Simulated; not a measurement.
**Si3Sn: a response run at many settings**

Aim: for Si3Sn, find the equilibrium cell, tighten the relaxation for response calculations and vary one setting at a time.

Method: DFT LDA, scalar-relativistic, plane waves, PAW.

**1. The structure to begin with**

It takes space group Pm-3m (No. 221, cubic). The conventional cell has a = 3.392 Å, b = 3.392 Å, c = 3.392 Å, α = 90.00°, β = 90.00°, γ = 90.00°. Si (site symmetry 4/mmm) has 8 Si at 2.40 Å and 4 Sn at 2.40 Å as nearest neighbours. Around Sn (site symmetry m-3m) lie 12 Si at 2.40 Å.

Coordinates:

```
Si Sn
1.0
     3.39156    0.00000    0.00000
     0.00000    3.39156    0.00000
     0.00000    0.00000    3.39156
Si Sn
3 1
Cartesian
  0.0000 1.6958 1.6958
  1.6958 0.0000 1.6958
  1.6958 1.6958 0.0000
  0.0000 0.0000 0.0000
```

This is a trial structure built by rule; it need not be a known or stable form of this composition.

**2. Probe: one point at the start**

Input file input.yaml:

```yaml
crystal:
  lattice:
    - [3.3915564296, 0.0, 0.0]
    - [0.0, 3.3915564296, 0.0]
    - [0.0, 0.0, 3.3915564296]
  atoms:
    - { symbol: Si, position: [0.0, 0.5, 0.5] }
    - { symbol: Si, position: [0.5, 0.0, 0.5] }
    - { symbol: Si, position: [0.5, 0.5, 0.0] }
    - { symbol: Sn, position: [0.0, 0.0, 0.0] }
basis:
  ecutwfc: 420
kpoints:
  mp_grid: { grid: [6, 6, 6] }
hamiltonian:
  xc: lda
scf:
  occupations: { method: gaussian, width: 0.1 }
output:
  forces: true
  stress: true
  eigenvalues: true
```

Launch:

```bash
$ dft run input.yaml --threads 1 --pin off --max-ram 2560MiB --backend cpu --events-out ev --progress --plain --runs-dir out
```

Log, shortened:

```text
[...]
SCF converged after 6 iterations
Free energy (F): -7693.827277 eV
[...]
E sigma→0 (E₀):  -7693.824622 eV
Entropy (-TS):   -0.005310 eV (-1.328 meV/atom)
Fermi energy:    21.636288 eV
[...]
--- Forces (eV/Å), atoms counted from 1 ---
  atom   1  Si    -0.00000000     0.00000000    -0.00000000
  atom   2  Si    -0.00000000     0.00000000    -0.00000000
  atom   3  Si    -0.00000000     0.00000000     0.00000000
  atom   4  Sn    -0.00000000    -0.00000000    -0.00000000
[...]
--- Stress (GPa, compression-positive) ---
      164.347499       0.000000       0.000000
        0.000000     164.347499       0.000000
        0.000000       0.000000     164.347499
  P = ⅓ Tr σ = 164.3475 GPa (1643.475 kbar)
--- Band table (eV; the first three rows and the last of 20) ---
  k-point 0: bands = ["-1.6326", "-1.6326", "-1.4111", "-1.4111", "-1.4111", "1.8658", "13.5303", "13.5303", "13.5303", "16.4951", "16.9940", "16.9940", "24.4789", "24.4789", "24.4789", "26.1547", "26.1547"]
[...]
```

Wall time 2.4 s (1 thread of Arm Neoverse N1, shared host); peak memory 0.28 GiB.

The probe gives pressure 164.3 GPa, largest force 0.00 eV/Å, gap on this mesh none (metal). With stress or forces this large, a rough relaxation on a coarse mesh goes ahead of the careful one.

(Continued in part 2 of 4.)
